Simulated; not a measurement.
C2H5BF2, SMILES CBC(F)F, a rigid torsion scan

Computed with the program's Python interface.

Notebook, run cell by cell (the value of a cell's last expression is shown):

**Cell 1**
```python
import dft as az
from ase import Atoms
```

**Cell 2**
```python
BASIS = 'def2-SVP'
FUNCTIONAL = 'R2SCAN0'
FORCE_TOL = 0.02

atoms = Atoms(['C', 'B', 'C', 'F', 'F', 'H', 'H', 'H', 'H', 'H'], positions=[
    [-1.2933, -0.4305, 0.0965],
    [0.1351, -0.1626, 0.6131],
    [1.2258, 0.4355, -0.3582],
    [1.5042, -0.3902, -1.4357],
    [0.8809, 1.6814, -0.7995],
    [-1.7709, 0.5984, -0.2478],
    [-1.3014, -1.0925, -0.7646],
    [-1.9296, -0.7872, 0.8925],
    [0.4139, -0.4187, 1.7728],
    [2.2183, 0.5152, 0.2339],
])
```

**Cell 3**
```python
# relax first, so that the scan starts from a minimum
first = (
    az.Crystal.molecule_from_ase(atoms).calculation()
    .basis(gaussian=BASIS)  # atom-centred Gaussian functions
    .functional(FUNCTIONAL)
    .scf(lower_state_search='standard')
    .relax(force_tolerance=FORCE_TOL, max_steps=80)  # relax until the tolerances are met
)
atoms.positions = first.run(threads=1).report['positions_ang']
```

**Cell 4**
```python
start = atoms.get_dihedral(2, 1, 0, 5)
energies = {}
for turn in range(0, 121, 20):
    turned = atoms.copy()
    turned.set_dihedral(2, 1, 0, 5, start + turn, indices=[0, 5, 6, 7])
    calc = (
        az.Crystal.molecule_from_ase(turned).calculation()
        .basis(gaussian=BASIS)
        .functional(FUNCTIONAL)
        .scf(lower_state_search='standard')
    )
    energies[round((start + turn) % 360)] = calc.run(threads=1).report['free_energy_ev']
floor = min(energies.values())
print('dihedral C2-B1-C0-H5 (deg)   E - E(min) (kcal/mol)')
for angle, e in sorted(energies.items()):
    print(f'{angle:8d} {23.060548 * (e - floor):14.3f}  ' + '#' * int(30 * (e - floor) / max(max(energies.values()) - floor, 1e-9)))
```
Output:
```text
dihedral C2-B1-C0-H5 (deg)   E - E(min) (kcal/mol)
       8          3.534  ##############################
      28          2.926  ########################
     268          0.000
     288          0.396  ###
     308          1.321  ###########
     328          2.424  ####################
     348          3.329  ############################
```

The settings weren't tested for convergence. The scan is rigid and the energies are electronic, in a modest basis. With rigid groups the curve can differ much from the relaxed path, the start wasn't checked as a minimum of this torsion, and equivalent turns needn't return to the same energy. Wall time of the script: 6.1 min on 1 thread of AMD EPYC 7R43 64-Core Processor (Zen 3), on a shared host, peak memory 0.28 GiB.

(A comment or docstring line of the script was reworded after the run, the code is as it ran; lines on the test bed's own set-up are left out of the output.)
